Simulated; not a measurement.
# C2H4BrFSi: the cost of one run

Program: an electronic-structure code, driven from Python. Level of theory: Hartree-Fock/cc-pVDZ. These are calculated values, not measurements.

## (1) The system

Bond lengths: F1–C2 1.346 Å, C2–Br3 1.886 Å, C2–C4 1.519 Å, C2–Si5 1.856 Å, C4–Si5 1.887 Å, C4–H6 1.024 Å, C4–H7 1.108 Å, Si5–H8 1.448 Å, Si5–H9 1.488 Å. Angles (14 of 18 angles, heavy atoms first): F1–C2–Br3 114.0°, F1–C2–C4 119.5°, F1–C2–Si5 115.2°, Br3–C2–C4 116.1°, Br3–C2–Si5 117.0°, C4–C2–Si5 67.1°, C2–C4–Si5 65.0°, C2–Si5–C4 47.9°, C2–C4–H6 122.6°, C2–C4–H7 113.1°, Si5–C4–H6 118.7°, Si5–C4–H7 111.3°, C2–Si5–H8 121.5°, C2–Si5–H9 118.4°.

No structure file is read: the coordinates are typed or built in the script.

## (2) The code

File ip.py:

```python
import dft as az


def total_energy(molecule, charge=0, unpaired=0):
    calc = molecule.calculation().basis(gaussian="cc-pVDZ").functional("HF")
    if charge:
        calc = calc.charge(charge)
    if unpaired:
        calc = calc.spin("collinear", total=unpaired)
    return calc.run(threads=1, pin="off").report["free_energy_ev"]


def main() -> None:
    geometry_ang = [
        ("F", (-1.8076, 0.0031, 0.9561)),
        ("C", (-0.4842, 0.1867, 0.7905)),
        ("Br", (0.4143, 0.7412, 2.3529)),
        ("C", (0.0338, 0.7586, -0.5177)),
        ("Si", (0.3652, -1.082, -0.2652)),
        ("H", (0.831, 1.3998, -0.5614)),
        ("H", (-0.7659, 0.925, -1.2656)),
        ("H", (-0.3475, -1.8112, -1.2928)),
        ("H", (1.8494, -1.1674, -0.2139)),
    ]
    molecule = az.Crystal.molecule()
    for symbol, xyz in geometry_ang:
        molecule = molecule.atom(symbol, xyz)

    parent = total_energy(molecule, 0, 0)
    cation = total_energy(molecule, 1, 1)
    print(f"E(N)   = {parent:.5f} eV")
    print(f"E(N-1) = {cation:.5f} eV  (1 unpaired)")
    print(f"vertical ionisation energy {cation - parent:.3f} eV")


if __name__ == "__main__":
    main()
```

## (3) What the engine is handed

The engine receives this input (first run):

```yaml
crystal:
  periodic: [false, false, false]
  atoms:
    - { symbol: F, position_ang: [-1.8076, 0.0031, 0.9561] }
    - { symbol: C, position_ang: [-0.4842, 0.1867, 0.7905] }
    - { symbol: Br, position_ang: [0.4143, 0.7412, 2.3529] }
    - { symbol: C, position_ang: [0.0338, 0.7586, -0.5177] }
    - { symbol: Si, position_ang: [0.3652, -1.082, -0.2652] }
    - { symbol: H, position_ang: [0.831, 1.3998, -0.5614] }
    - { symbol: H, position_ang: [-0.7659, 0.925, -1.2656] }
    - { symbol: H, position_ang: [-0.3475, -1.8112, -1.2928] }
    - { symbol: H, position_ang: [1.8494, -1.1674, -0.2139] }
basis:
  gaussian:
    orbitals: cc-pVDZ
hamiltonian:
  xc: hf
```

## (4) The run

Run with:

```sh
> python ip.py
```

**Question.** How long does this script take on 1 thread of Arm Neoverse V2, shared host, and how much memory does it need?

About 14 s, with a peak of 0.39 GiB.
